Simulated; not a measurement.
**ZnCdO2: what a guessed cell relaxes into**

The task: take a trial cell of ZnCdO2 to zero force and stress.

Program: an electronic-structure code. Level of theory: DFT PBE, scalar-relativistic, plane waves, PAW. These are calculated values, not measurements.

## Step 1: Starting point

Symmetry: P4mm, No. 99, tetragonal system. The conventional cell has a = 3.406 Å, b = 3.406 Å, c = 4.849 Å, α = 90.00°, β = 90.00°, γ = 90.00°. Zn (site symmetry 4mm) has 2 O at 1.69 to 1.83 Å as nearest neighbours. Around Cd (site symmetry 4mm) lie 4 Zn at 2.41 Å. O (site symmetry 4mm) is surrounded by 1 O at 1.33 Å and 1 Zn at 1.69 Å. Around O (site symmetry 4mm) lie 1 O at 1.33 Å and 1 Zn at 1.83 Å.

Coordinates:

```xyz
4
Lattice="3.4064 0.0000 0.0000 0.0000 3.4064 0.0000 0.0000 0.0000 4.8494" Properties=species:S:1:pos:R:3 pbc="T T T"
Zn    1.7032    1.7032    1.3586
Cd    0.0000    0.0000    1.3095
O     1.7032    1.7032    3.0488
O     1.7032    1.7032    4.3807
```

A structure generator made this guess: random cell by space group and Wyckoff sites (P4mm, No. 99). The dimensions are guesses.

## Step 2: Probe: one point on a coarse mesh

input.yaml reads:

```yaml
crystal:
  lattice:
    - [3.40641161, 0.0, 0.0]
    - [0.0, 3.40641161, 0.0]
    - [0.0, 0.0, 4.84939936]
  atoms:
    - { symbol: Zn, position: [0.5, 0.5, 0.28015066] }
    - { symbol: Cd, position: [0.0, 0.0, 0.27003149] }
    - { symbol: O, position: [0.5, 0.5, 0.62870214] }
    - { symbol: O, position: [0.5, 0.5, 0.90335431] }
basis:
  ecutwfc: 420
kpoints:
  mp_grid: { grid: [6, 6, 4] }
hamiltonian:
  xc: pbe
scf:
  occupations: { method: gaussian, width: 0.1 }
  lower_state_search: "off"
output:
  forces: true
  stress: true
  eigenvalues: true
```

Started as:

```console
$ dft run input.yaml --threads 1 --pin off --max-ram 2560MiB --backend cpu --events-out ev --progress --plain --runs-dir out
```

Output, cut to the lines that bear on the results:

```text
Warning: RAYON_NUM_THREADS=1 ignored (pool sized by the plan → 1); use --threads N
[...]
Pseudopotentials: kind: paw
Pseudopotential: Zn, paw, valence charge 12, recommended cutoff 420 eV (normal), Zn.paw
Pseudopotential: Cd, paw, valence charge 20, recommended cutoff 420 eV (normal), Cd.paw
Pseudopotential: O, paw, valence charge 6, recommended cutoff 420 eV (normal), O.paw
Functional definition: PBE
[...]
Crystal: 4 atoms, lattice volume = 56.271 Å³
Basis set: ecut = 420 eV, 1085 PW (Γ), exchange–correlation on 48×48×72 points (8 copies of the dense FFT grid, shifted against one another)
Bands: 27, of which v1, the nominal top of the filled ones, is band 22 counted from 1 (21 counted from 0)
Symmetry: 8 space group operations
[...]
SCF converged after 8 iterations
Free energy (F): -12700.777573 eV
[...]
E sigma→0 (E₀):  -12700.775634 eV
Entropy (-TS):   -0.003878 eV (-0.970 meV/atom)
Fermi energy:    9.800642 eV
[...]
--- Forces (eV/Å), atoms counted from 1 ---
  atom   1  Zn     0.00000000     0.00000000    -2.46842463
  atom   2  Cd    -0.00000000     0.00000000    -0.38272194
  atom   3  O      0.00000000     0.00000000     2.03937384
  atom   4  O     -0.00000000     0.00000000     0.81172388
[...]
--- Stress (GPa, compression-positive) ---
       26.607845       0.000000      -0.000000
        0.000000      26.607845       0.000000
       -0.000000       0.000000      48.983762
  P = ⅓ Tr σ = 34.0665 GPa (340.665 kbar)
--- Band table (eV; the first three rows and the last of 30) ---
[... band rows left out ...]
[...]
```

It took 8.2 s on 1 thread of Intel Xeon Platinum 8259CL at 2.50GHz (Skylake/Cascade Lake), shared host; peak memory 0.41 GiB.

Read-out: pressure 34.1 GPa, largest force 2.47 eV/Å, gap on this mesh none (metal). A guess like this is first relaxed loosely on the coarse mesh.

## Step 3: Spin check on a coarse mesh

input.yaml: that of step 2 with these lines changed.

```diff
@@ -8,4 +8,4 @@
     - { symbol: Cd, position: [0.0, 0.0, 0.27003149] }
-    - { symbol: O, position: [0.5, 0.5, 0.62870214] }
-    - { symbol: O, position: [0.5, 0.5, 0.90335431] }
+    - { symbol: O, position: [0.5, 0.5, 0.62870214], spin: 1.0 }
+    - { symbol: O, position: [0.5, 0.5, 0.90335431], spin: 1.0 }
 basis:
@@ -23 +23,4 @@
   eigenvalues: true
+  populations: true
+magnetization:
+  spin_polarized: true
```

Started as:

```console
$ dft run input.yaml --threads 1 --pin off --max-ram 2560MiB --backend cpu --events-out ev --progress --plain --runs-dir out
```

Output, cut to the lines that bear on the results:

```text
[...]
SCF converged after 19 iterations
Magnetization: -0.0000 μB (22.0000 up, 22.0000 down)
Absolute magnetization: 0.0000 μB (∫|ρ↑−ρ↓|, with the PAW one-centre terms)
Spin contamination: 0.0000 ħ² per cell (⟨S²⟩ above its minimum at these occupations)
[...]
        0.000000      26.608004       0.000000
       -0.000000       0.000000      48.983824
  P = ⅓ Tr σ = 34.0666 GPa (340.666 kbar)
--- Band table (eV; the first three rows and the last of 60) ---
[... band rows left out ...]
[...]
--- Löwdin populations: 4 sites ---
  site symbol       q [e]    m [muB]
     0     Zn     10.9222    -0.0000
     1     Cd     19.2575     0.0000
     2      O      6.5967     0.0000
     3      O      6.5713     0.0000
  spilling = 0.014827 (of n_electrons = 44.000000)
```

Run time: 26 s. Hardware: 1 thread of Intel Xeon Platinum 8259CL at 2.50GHz (Skylake/Cascade Lake), shared host; peak memory 0.45 GiB.

By site:

```tsv
atom	Löwdin electrons
Zn1	10.92
Cd2	19.26
O3	6.60
O4	6.57
```

The Löwdin counts miss 0.65 of the 44 electrons, which the atomic orbitals do not span, so they are no charges.

The same cell is solved with trial moments on O. The largest site moment that stays is 0.00 μB and the cell's total 0.00 μB. The workflow keeps spin only above 0.25 μB on a site, so the next run goes without spin.

(Continued in part 2 of 3.)
